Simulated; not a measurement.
# RaSi: finding the volume of zero pressure, part 2 of 2

The cell of RaSi is brought to zero pressure in steps from a wide start, first on a coarse mesh.

DFT PBE, scalar-relativistic, plane waves, PAW. The steps go on from the part before.

### Step 4. Coarse mesh, 42.83 Å³/atom

Contents of input.yaml:

```yaml
crystal:
  lattice:
    - [2.349843086, -8.5861195075, 0.0]
    - [2.349843086, 8.5861195075, 0.0]
    - [0.0, 0.0, 4.2455995242]
  atoms:
    - { symbol: Ra, position: [0.8862833745, 0.1137166255, 0.25] }
    - { symbol: Ra, position: [0.1137166255, 0.8862833745, 0.75] }
    - { symbol: Si, position: [0.5356586873, 0.4643413127, 0.25] }
    - { symbol: Si, position: [0.4643413127, 0.5356586873, 0.75] }
basis:
  ecutwfc: 600
  ecutrho_ratio: 5
kpoints:
  mp_grid: { grid: [4, 4, 4] }
hamiltonian:
  xc: pbe
scf:
  occupations: { method: gaussian, width: 0.1 }
output:
  forces: true
  stress: true
  eigenvalues: true
relax:
  adjacent_minimum: "off"
  f_tol: 0.03
  max_steps: 40
  cell: { stress_tol: 0.3, fix: [volume] }
```

On the command line:

```
dft run input.yaml --threads 2 --pin off --max-ram 5632MiB --backend cpu --events-out ev --progress --plain --runs-dir out
```

Standard output (excerpt; [...] marks lines left out):

```text
[...]
relax step   3: F+E_penalty+E_count = -31988.84602299 eV  Δ(F+E_penalty+E_count) = +2.145e-7 eV  max|allowed force component| = 2.584e-2 eV/Å  Δτ_max = 0.0000 Å  P = -0.484 GPa  Ω = 171.319 Å³  fix = [volume]  reactions: volume -0.484 GPa  stress off target by 6.81e-2 GPa on what of the [...]
SCF converged after 4 iterations
Free energy (F): -31988.846023 eV
[...]
E sigma→0 (E₀):  -31988.839123 eV
[...]
  cell:  # Å, volume = 171.3187 Å³
    - [2.3495297740411787, -8.5690658423084, 0.0]
    - [2.3495297740411787, 8.5690658423084, 0.0]
    - [0.0, 0.0, 4.254616155108344]
  atoms:
    - { symbol: Ra, position: [0.8832544628856109, 0.11674553711438901, 0.25] }
    - { symbol: Ra, position: [0.11674553711438901, 0.8832544628856109, 0.7500000000000001] }
    - { symbol: Si, position: [0.5358014511332169, 0.46419854886678313, 0.25] }
    - { symbol: Si, position: [0.46419854886678313, 0.5358014511332169, 0.7500000000000001] }
```

Run time: 22 s. Hardware: 2 threads of Arm Neoverse V1, shared host; peak memory 0.9 GiB.

### Step 5. Coarse mesh, 40.69 Å³/atom

Contents of input.yaml:

```yaml
crystal:
  lattice:
    - [2.3096995409, -8.4237993748, 0.0]
    - [2.3096995409, 8.4237993748, 0.0]
    - [0.0, 0.0, 4.1824900832]
  atoms:
    - { symbol: Ra, position: [0.8832544629, 0.1167455371, 0.25] }
    - { symbol: Ra, position: [0.1167455371, 0.8832544629, 0.75] }
    - { symbol: Si, position: [0.5358014511, 0.4641985489, 0.25] }
    - { symbol: Si, position: [0.4641985489, 0.5358014511, 0.75] }
basis:
  ecutwfc: 600
  ecutrho_ratio: 5
kpoints:
  mp_grid: { grid: [4, 4, 4] }
hamiltonian:
  xc: pbe
scf:
  occupations: { method: gaussian, width: 0.1 }
output:
  forces: true
  stress: true
  eigenvalues: true
relax:
  adjacent_minimum: "off"
  f_tol: 0.03
  max_steps: 40
  cell: { stress_tol: 0.3, fix: [volume] }
```

On the command line:

```
dft run input.yaml --threads 2 --pin off --max-ram 5632MiB --backend cpu --events-out ev --progress --plain --runs-dir out
```

Standard output (excerpt; [...] marks lines left out):

```text
[...]
relax step   5: F+E_penalty+E_count = -31988.86607228 eV  Δ(F+E_penalty+E_count) = -9.225e-7 eV  max|allowed force component| = 1.659e-2 eV/Å  Δτ_max = 0.0000 Å  P = -0.213 GPa  Ω = 162.753 Å³  fix = [volume]  reactions: volume -0.213 GPa  stress off target by 1.01e-1 GPa on what of the [...]
SCF converged after 4 iterations
Free energy (F): -31988.866072 eV
[...]
E sigma→0 (E₀):  -31988.861076 eV
[...]
    - [2.3648618331890616, -8.08670046622461, -8.932471722725865e-34]
    - [2.3648618331890616, 8.08670046622461, 1.4839343620630731e-33]
    - [5.348191983034538e-34, 5.901457140033749e-34, 4.255212897495739]
  atoms:
    - { symbol: Ra, position: [0.8790577913685806, 0.1209422086314193, 0.25] }
    - { symbol: Ra, position: [0.1209422086314193, 0.8790577913685806, 0.75] }
    - { symbol: Si, position: [0.5384638679319822, 0.4615361320680178, 0.25] }
    - { symbol: Si, position: [0.4615361320680178, 0.5384638679319822, 0.75] }
```

Wall time 36 s (2 threads of Arm Neoverse V1, shared host); peak memory 0.88 GiB.

### Step 6. Coarse mesh, 39.35 Å³/atom

Contents of input.yaml:

```yaml
crystal:
  lattice:
    - [2.338687479, -7.9971966484, 0.0]
    - [2.338687479, 7.9971966484, 0.0]
    - [0.0, 0.0, 4.208116087]
  atoms:
    - { symbol: Ra, position: [0.8790577914, 0.1209422086, 0.25] }
    - { symbol: Ra, position: [0.1209422086, 0.8790577914, 0.75] }
    - { symbol: Si, position: [0.5384638679, 0.4615361321, 0.25] }
    - { symbol: Si, position: [0.4615361321, 0.5384638679, 0.75] }
basis:
  ecutwfc: 600
  ecutrho_ratio: 5
kpoints:
  mp_grid: { grid: [4, 4, 4] }
hamiltonian:
  xc: pbe
scf:
  occupations: { method: gaussian, width: 0.1 }
output:
  forces: true
  stress: true
  eigenvalues: true
relax:
  adjacent_minimum: "off"
  f_tol: 0.03
  max_steps: 40
  cell: { stress_tol: 0.3, fix: [volume] }
```

On the command line:

```
dft run input.yaml --threads 2 --pin off --max-ram 5632MiB --backend cpu --events-out ev --progress --plain --runs-dir out
```

Standard output (excerpt; [...] marks lines left out):

```text
[...]
relax step   8: F+E_penalty+E_count = -31988.89485723 eV  Δ(F+E_penalty+E_count) = -2.233e-5 eV  max|allowed force component| = 1.075e-2 eV/Å  Δτ_max = 0.0000 Å  P = -1.102 GPa  Ω = 157.408 Å³  fix = [volume]  reactions: volume -1.102 GPa  stress off target by 4.59e-2 GPa on what of the [...]
SCF converged after 5 iterations
Free energy (F): -31988.894857 eV
[...]
E sigma→0 (E₀):  -31988.892968 eV
[...]
    - [2.4884434460766562, -7.214634698892292, 6.89327833560523e-33]
    - [2.4884434460766562, 7.214634698892292, -6.22852531343245e-33]
    - [5.980615006506266e-34, -3.45233932924597e-33, 4.383848695105238]
  atoms:
    - { symbol: Ra, position: [0.8739434373006957, 0.12605656269930432, 0.25] }
    - { symbol: Ra, position: [0.12605656269930432, 0.8739434373006957, 0.75] }
    - { symbol: Si, position: [0.5451316167844164, 0.45486838321558365, 0.25] }
    - { symbol: Si, position: [0.45486838321558365, 0.5451316167844164, 0.75] }
```

It took 52 s on 2 threads of Arm Neoverse V1, shared host; peak memory 0.87 GiB.

### Step 7. Coarse mesh, 37.38 Å³/atom

Contents of input.yaml:

```yaml
crystal:
  lattice:
    - [2.4462582889, -7.0923291272, 0.0]
    - [2.4462582889, 7.0923291272, 0.0]
    - [0.0, 0.0, 4.3095318179]
  atoms:
    - { symbol: Ra, position: [0.8739434373, 0.1260565627, 0.25] }
    - { symbol: Ra, position: [0.1260565627, 0.8739434373, 0.75] }
    - { symbol: Si, position: [0.5451316168, 0.4548683832, 0.25] }
    - { symbol: Si, position: [0.4548683832, 0.5451316168, 0.75] }
basis:
  ecutwfc: 600
  ecutrho_ratio: 5
kpoints:
  mp_grid: { grid: [4, 4, 4] }
hamiltonian:
  xc: pbe
scf:
  occupations: { method: gaussian, width: 0.1 }
output:
  forces: true
  stress: true
  eigenvalues: true
relax:
  adjacent_minimum: "off"
  f_tol: 0.03
  max_steps: 40
  cell: { stress_tol: 0.3, fix: [volume] }
```

On the command line:

```
dft run input.yaml --threads 2 --pin off --max-ram 5632MiB --backend cpu --events-out ev --progress --plain --runs-dir out
```

Standard output (excerpt; [...] marks lines left out):

```text
[...]
relax step   7: F+E_penalty+E_count = -31988.95913948 eV  Δ(F+E_penalty+E_count) = -1.828e-6 eV  max|allowed force component| = 1.749e-2 eV/Å  Δτ_max = 0.0000 Å  P = -1.352 GPa  Ω = 149.538 Å³  fix = [volume]  reactions: volume -1.352 GPa  stress off target by 9.98e-2 GPa on what of the [...]
SCF converged after 5 iterations
Free energy (F): -31988.959139 eV
[...]
E sigma→0 (E₀):  -31988.954298 eV
[...]
    - [2.560650146769347, 6.635363270243762, -8.905532832023973e-18]
    - [-1.5688726439520027e-17, 6.254800692494049e-33, 4.400543640995607]
  atoms:
    - { symbol: Ra, position: [0.8667992091430906, 0.1332007908569094, 0.24999999999999997] }
    - { symbol: Ra, position: [0.1332007908569094, 0.8667992091430906, 0.7499999999999999] }
    - { symbol: Si, position: [0.5505963221482643, 0.4494036778517358, 0.24999999999999997] }
    - { symbol: Si, position: [0.4494036778517358, 0.5505963221482643, 0.7499999999999999] }
```

Wall time 43 s (2 threads of Arm Neoverse V1, shared host); peak memory 0.81 GiB.

### Step 8. Coarse mesh, 35.52 Å³/atom

Contents of input.yaml:

```yaml
crystal:
  lattice:
    - [2.5172409108, -6.5228777554, 0.0]
    - [2.5172409108, 6.5228777554, 0.0]
    - [0.0, 0.0, 4.3259437439]
  atoms:
    - { symbol: Ra, position: [0.8667992091, 0.1332007909, 0.25] }
    - { symbol: Ra, position: [0.1332007909, 0.8667992091, 0.75] }
    - { symbol: Si, position: [0.5505963221, 0.4494036779, 0.25] }
    - { symbol: Si, position: [0.4494036779, 0.5505963221, 0.75] }
basis:
  ecutwfc: 600
  ecutrho_ratio: 5
kpoints:
  mp_grid: { grid: [4, 4, 4] }
hamiltonian:
  xc: pbe
scf:
  occupations: { method: gaussian, width: 0.1 }
output:
  forces: true
  stress: true
  eigenvalues: true
relax:
  adjacent_minimum: "off"
  f_tol: 0.03
  max_steps: 40
  cell: { stress_tol: 0.3, fix: [volume] }
```

On the command line:

```
dft run input.yaml --threads 2 --pin off --max-ram 5632MiB --backend cpu --events-out ev --progress --plain --runs-dir out
```

Standard output (excerpt; [...] marks lines left out):

```text
[...]
relax step   5: F+E_penalty+E_count = -31989.00914624 eV  Δ(F+E_penalty+E_count) = +3.604e-6 eV  max|allowed force component| = 2.336e-2 eV/Å  Δτ_max = 0.0000 Å  P = -0.763 GPa  Ω = 142.061 Å³  fix = [volume]  reactions: volume -0.763 GPa  stress off target by 9.33e-2 GPa on what of the [...]
SCF converged after 5 iterations
Free energy (F): -31989.009146 eV
[...]
E sigma→0 (E₀):  -31989.004141 eV
[...]
    - [2.58744817409872, -6.306086996241519, 9.982303076830724e-18]
    - [2.58744817409872, 6.306086996241519, -9.982303076830724e-18]
    - [7.185255881136815e-34, -6.6202193516780854e-18, 4.3532466129232406]
  atoms:
    - { symbol: Ra, position: [0.8619743545696412, 0.13802564543035872, 0.25] }
    - { symbol: Ra, position: [0.13802564543035872, 0.8619743545696412, 0.75] }
    - { symbol: Si, position: [0.5544242557538287, 0.4455757442461713, 0.25] }
    - { symbol: Si, position: [0.4455757442461713, 0.5544242557538287, 0.75] }
```

Run time: 28 s. Hardware: 2 threads of Arm Neoverse V1, shared host; peak memory 0.76 GiB.

### Step 9. Coarse mesh, 33.74 Å³/atom

Contents of input.yaml:

```yaml
crystal:
  lattice:
    - [2.5435846465, -6.1991835136, 0.0]
    - [2.5435846465, 6.1991835136, 0.0]
    - [0.0, 0.0, 4.2794485153]
  atoms:
    - { symbol: Ra, position: [0.8619743546, 0.1380256454, 0.25] }
    - { symbol: Ra, position: [0.1380256454, 0.8619743546, 0.75] }
    - { symbol: Si, position: [0.5544242558, 0.4455757442, 0.25] }
    - { symbol: Si, position: [0.4455757442, 0.5544242558, 0.75] }
basis:
  ecutwfc: 600
  ecutrho_ratio: 5
kpoints:
  mp_grid: { grid: [4, 4, 4] }
hamiltonian:
  xc: pbe
scf:
  occupations: { method: gaussian, width: 0.1 }
output:
  forces: true
  stress: true
  eigenvalues: true
relax:
  adjacent_minimum: "off"
  f_tol: 0.03
  max_steps: 40
  cell: { stress_tol: 0.3, fix: [volume] }
```

On the command line:

```
dft run input.yaml --threads 2 --pin off --max-ram 5632MiB --backend cpu --events-out ev --progress --plain --runs-dir out
```

Standard output (excerpt; [...] marks lines left out):

```text
[...]
relax step   3: F+E_penalty+E_count = -31989.01471257 eV  Δ(F+E_penalty+E_count) = +2.878e-7 eV  max|allowed force component| = 1.877e-2 eV/Å  Δτ_max = 0.0000 Å  P = +0.535 GPa  Ω = 134.958 Å³  fix = [volume]  reactions: volume +0.535 GPa  stress off target by 2.34e-1 GPa on what of the [...]
SCF converged after 5 iterations
Free energy (F): -31989.014713 eV
[...]
E sigma→0 (E₀):  -31989.009164 eV
[...]
  cell:  # Å, volume = 134.9580 Å³
    - [2.553531676649009, -6.202406918280651, 0.0]
    - [2.553531676649009, 6.202406918280651, 0.0]
    - [0.0, 0.0, 4.260562971372657]
  atoms:
    - { symbol: Ra, position: [0.859901036782925, 0.140098963217075, 0.25] }
    - { symbol: Ra, position: [0.140098963217075, 0.859901036782925, 0.75] }
    - { symbol: Si, position: [0.5555288862217435, 0.44447111377825654, 0.25] }
    - { symbol: Si, position: [0.44447111377825654, 0.5555288862217435, 0.75] }
```

It took 16 s on 2 threads of Arm Neoverse V1, shared host; peak memory 0.73 GiB.

### Step 10. Coarse mesh, 34.41 Å³/atom

Contents of input.yaml:

```yaml
crystal:
  lattice:
    - [2.5703852525, -6.243343452, 0.0]
    - [2.5703852525, 6.243343452, 0.0]
    - [0.0, 0.0, 4.2886831322]
  atoms:
    - { symbol: Ra, position: [0.8599010368, 0.1400989632, 0.25] }
    - { symbol: Ra, position: [0.1400989632, 0.8599010368, 0.75] }
    - { symbol: Si, position: [0.5555288862, 0.4444711138, 0.25] }
    - { symbol: Si, position: [0.4444711138, 0.5555288862, 0.75] }
basis:
  ecutwfc: 600
  ecutrho_ratio: 5
kpoints:
  mp_grid: { grid: [4, 4, 4] }
hamiltonian:
  xc: pbe
scf:
  occupations: { method: gaussian, width: 0.1 }
output:
  forces: true
  stress: true
  eigenvalues: true
relax:
  adjacent_minimum: "off"
  f_tol: 0.03
  max_steps: 40
  cell: { stress_tol: 0.3, fix: [volume] }
```

On the command line:

```
dft run input.yaml --threads 2 --pin off --max-ram 5632MiB --backend cpu --events-out ev --progress --plain --runs-dir out
```

Standard output (excerpt; [...] marks lines left out):

```text
[...]
relax step   3: F+E_penalty+E_count = -31989.01949647 eV  Δ(F+E_penalty+E_count) = -4.154e-7 eV  max|allowed force component| = 1.087e-2 eV/Å  Δτ_max = 0.0000 Å  P = -0.003 GPa  Ω = 137.648 Å³  fix = [volume]  reactions: volume -0.003 GPa  stress off target by 2.76e-2 GPa on what of the [...]
SCF converged after 4 iterations
Free energy (F): -31989.019496 eV
[...]
E sigma→0 (E₀):  -31989.013671 eV
[...]
    - [2.5767518220355368, 6.227347841772479, -4.5377790198476395e-34]
    - [1.9996377370360312e-35, -3.19942037925765e-34, 4.289075492822883]
  atoms:
    - { symbol: Ra, position: [0.8611230231314622, 0.13887697686853773, 0.24999999999999997] }
    - { symbol: Ra, position: [0.13887697686853773, 0.8611230231314622, 0.75] }
    - { symbol: Si, position: [0.5554479990332979, 0.44455200096670194, 0.24999999999999997] }
    - { symbol: Si, position: [0.44455200096670194, 0.5554479990332979, 0.75] }
```

Run time: 17 s. Hardware: 2 threads of Arm Neoverse V1, shared host; peak memory 0.75 GiB.

### Step 11. Fine mesh, 34.41 Å³/atom

Contents of input.yaml:

```yaml
crystal:
  lattice:
    - [2.576751822, -6.2273478418, 0.0]
    - [2.576751822, 6.2273478418, 0.0]
    - [0.0, 0.0, 4.2890754928]
  atoms:
    - { symbol: Ra, position: [0.8611230231, 0.1388769769, 0.25] }
    - { symbol: Ra, position: [0.1388769769, 0.8611230231, 0.75] }
    - { symbol: Si, position: [0.555447999, 0.444552001, 0.25] }
    - { symbol: Si, position: [0.444552001, 0.555447999, 0.75] }
basis:
  ecutwfc: 600
  ecutrho_ratio: 5
kpoints:
  mp_grid: { grid: [10, 10, 10] }
hamiltonian:
  xc: pbe
scf:
  occupations: { method: gaussian, width: 0.1 }
output:
  forces: true
  stress: true
  eigenvalues: true
relax:
  adjacent_minimum: "off"
  f_tol: 0.005
  max_steps: 40
  cell: { stress_tol: 0.05, fix: [volume] }
checkpoint:
  read: start.run
  write: ck
  compress: false
  write_wavefunctions: false
  write_every: 100000
```

On the command line:

```
dft run input.yaml --threads 2 --pin off --max-ram 5632MiB --backend cpu --events-out ev --progress --plain --runs-dir out
```

Standard output (excerpt; [...] marks lines left out):

```text
[...]
relax step   7: F+E_penalty+E_count = -31989.06936196 eV  Δ(F+E_penalty+E_count) = -6.668e-7 eV  max|allowed force component| = 3.444e-4 eV/Å  Δτ_max = 0.0000 Å  P = -0.356 GPa  Ω = 137.648 Å³  fix = [volume]  reactions: volume -0.356 GPa  stress off target by 1.28e-3 GPa on what of the [...]
SCF converged after 4 iterations
Free energy (F): -31989.069362 eV
[...]
E sigma→0 (E₀):  -31989.065957 eV
[...]
  cell:  # Å, volume = 137.6478 Å³
    - [2.5882079377938263, -6.312596588326052, 0.0]
    - [2.5882079377938263, 6.312596588326052, 0.0]
    - [0.0, 0.0, 4.212425236714016]
  atoms:
    - { symbol: Ra, position: [0.859090594462963, 0.14090940553703696, 0.25] }
    - { symbol: Ra, position: [0.14090940553703696, 0.859090594462963, 0.7499999999999999] }
    - { symbol: Si, position: [0.5554031746562552, 0.4445968253437446, 0.25] }
    - { symbol: Si, position: [0.4445968253437446, 0.5554031746562552, 0.7499999999999999] }
```

It took 4.3 min on 2 threads of Arm Neoverse V1, shared host; peak memory 1.4 GiB.

start.run is the saved state of the run that this one goes on from.

### Step 12. Fine mesh, 34.27 Å³/atom

Contents of input.yaml:

```yaml
crystal:
  lattice:
    - [2.5847523824, -6.3041685455, 0.0]
    - [2.5847523824, 6.3041685455, 0.0]
    - [0.0, 0.0, 4.2068011643]
  atoms:
    - { symbol: Ra, position: [0.8590905945, 0.1409094055, 0.25] }
    - { symbol: Ra, position: [0.1409094055, 0.8590905945, 0.75] }
    - { symbol: Si, position: [0.5554031747, 0.4445968253, 0.25] }
    - { symbol: Si, position: [0.4445968253, 0.5554031747, 0.75] }
basis:
  ecutwfc: 600
  ecutrho_ratio: 5
kpoints:
  mp_grid: { grid: [10, 10, 10] }
hamiltonian:
  xc: pbe
scf:
  occupations: { method: gaussian, width: 0.1 }
output:
  forces: true
  stress: true
  eigenvalues: true
relax:
  adjacent_minimum: "off"
  f_tol: 0.005
  max_steps: 40
  cell: { stress_tol: 0.05, fix: [volume] }
```

On the command line:

```
dft run input.yaml --threads 2 --pin off --max-ram 5632MiB --backend cpu --events-out ev --progress --plain --runs-dir out
```

Standard output (excerpt; [...] marks lines left out):

```text
[...]
relax step   3: F+E_penalty+E_count = -31989.07040022 eV  Δ(F+E_penalty+E_count) = +5.319e-9 eV  max|allowed force component| = 2.841e-3 eV/Å  Δτ_max = 0.0000 Å  P = -0.245 GPa  Ω = 137.097 Å³  fix = [volume]  reactions: volume -0.245 GPa  stress off target by 1.35e-2 GPa on what of the [...]
SCF converged after 6 iterations
Free energy (F): -31989.070400 eV
[...]
E sigma→0 (E₀):  -31989.067028 eV
[...]
    - [2.5849684388769636, -6.3032277303177775, 0.0]
    - [2.5849684388769636, 6.3032277303177775, 0.0]
    - [0.0, 0.0, 4.207077403620772]
  atoms:
    - { symbol: Ra, position: [0.8588762262151868, 0.14112377378481328, 0.25000000000000006] }
    - { symbol: Ra, position: [0.14112377378481328, 0.8588762262151868, 0.7500000000000001] }
    - { symbol: Si, position: [0.5554407292464761, 0.44455927075352386, 0.25000000000000006] }
    - { symbol: Si, position: [0.44455927075352386, 0.5554407292464761, 0.7500000000000001] }
```

Wall time 2 min (2 threads of Arm Neoverse V1, shared host); peak memory 1.4 GiB.

### Step 13. Fine mesh, 33.98 Å³/atom

Contents of input.yaml:

```yaml
crystal:
  lattice:
    - [2.5775087656, -6.2850379455, 0.0]
    - [2.5775087656, 6.2850379455, 0.0]
    - [0.0, 0.0, 4.1949366662]
  atoms:
    - { symbol: Ra, position: [0.8588762262, 0.1411237738, 0.25] }
    - { symbol: Ra, position: [0.1411237738, 0.8588762262, 0.75] }
    - { symbol: Si, position: [0.5554407292, 0.4445592708, 0.25] }
    - { symbol: Si, position: [0.4445592708, 0.5554407292, 0.75] }
basis:
  ecutwfc: 600
  ecutrho_ratio: 5
kpoints:
  mp_grid: { grid: [10, 10, 10] }
hamiltonian:
  xc: pbe
scf:
  occupations: { method: gaussian, width: 0.1 }
output:
  forces: true
  stress: true
  eigenvalues: true
relax:
  adjacent_minimum: "off"
  f_tol: 0.005
  max_steps: 40
  cell: { stress_tol: 0.05, fix: [volume] }
```

On the command line:

```
dft run input.yaml --threads 2 --pin off --max-ram 5632MiB --backend cpu --events-out ev --progress --plain --runs-dir out
```

Standard output (excerpt; [...] marks lines left out):

```text
Warning: RAYON_NUM_THREADS=2 ignored (pool sized by the plan → 2); use --threads N
[...]
[... 4 set-up lines as earlier in the session ...]
[...]
Crystal: 4 atoms, lattice volume = 135.914 Å³
[...]
    - [2.5805276983208234, 6.276788308296598, -2.0401517693997724e-33]
    - [-1.0213895988708995e-33, -9.428211681885227e-34, 4.195536044541844]
  atoms:
    - { symbol: Ra, position: [0.8583529150352254, 0.14164708496477463, 0.25000000000000006] }
    - { symbol: Ra, position: [0.14164708496477463, 0.8583529150352254, 0.7500000000000001] }
    - { symbol: Si, position: [0.5556522521138807, 0.4443477478861193, 0.25000000000000006] }
    - { symbol: Si, position: [0.4443477478861193, 0.5556522521138807, 0.7500000000000001] }
```

It took 2.6 min on 2 threads of Arm Neoverse V1, shared host; peak memory 1.4 GiB.

The steps of the relaxation:

```csv
step,energy from step 1 (eV/cell),largest force component (eV/Å),pressure (GPa),volume (Å³)
1,0.0000,0.0237,0.04,135.91
2,-0.0002,0.0065,0.00,135.91
3,-0.0002,0.0017,-0.02,135.91
4,-0.0002,0.0018,-0.02,135.91
```

Step 1 is the start. Step 4 repeats the geometry before it on a plane-wave basis chosen anew for that cell, so its energy need not be comparable with the rows above.

Lengths and angles in the start's conventional setting:

|  | before | after | change |
| --- | --- | --- | --- |
| a (Å) | 5.155 | 5.161 | +0.1 % |
| b (Å) | 12.570 | 12.554 | -0.1 % |
| c (Å) | 4.195 | 4.196 | 0.0 % |
| volume (Å³/atom) | 33.98 | 33.98 | 0.0 % |
| shortest distance (Å) | 2.518 | 2.521 | +0.1 % |
| space group (0.01 Å) | Cmcm | Cmcm | same |

Forces and stress were held to the start's 8 operations: a distortion of lower symmetry was not tested.

### Step 14. Pressure against volume

| mesh | volume (Å³/atom) | pressure (GPa) | gap on the mesh |
| --- | --- | --- | --- |
| 4×4×4 | 43.904 | -0.63 | none (metal) |
| 4×4×4 | 43.719 | -0.53 | none (metal) |
| 4×4×4 | 42.830 | -0.48 | none (metal) |
| 4×4×4 | 40.688 | -0.21 | none (metal) |
| 4×4×4 | 39.352 | -1.10 | none (metal) |
| 4×4×4 | 37.384 | -1.35 | none (metal) |
| 4×4×4 | 35.515 | -0.76 | none (metal) |
| 4×4×4 | 33.739 | 0.54 | none (metal) |
| 4×4×4 | 34.412 | 0.00 | none (metal) |
| 10×10×10 | 34.412 | -0.36 | none (metal) |
| 10×10×10 | 34.274 | -0.25 | none (metal) |
| 10×10×10 | 33.978 | -0.02 | none (metal) |

### Step 15. Summary of results

What follows sums up all 2 parts.

| quantity | value |
| --- | --- |
| relaxed cell (conventional) | a = 5.161 Å, b = 12.554 Å, c = 4.196 Å, α = 90.00°, β = 90.00°, γ = 90.00° |
| volume | 33.98 Å³/atom |
| pressure left | -0.02 GPa |
| gap on the mesh | none (metal) |

What this shows: 12 runs bring the pressure to -0.02 GPa, at 77 % of the first volume. Spin-orbit coupling is left out for Ra.
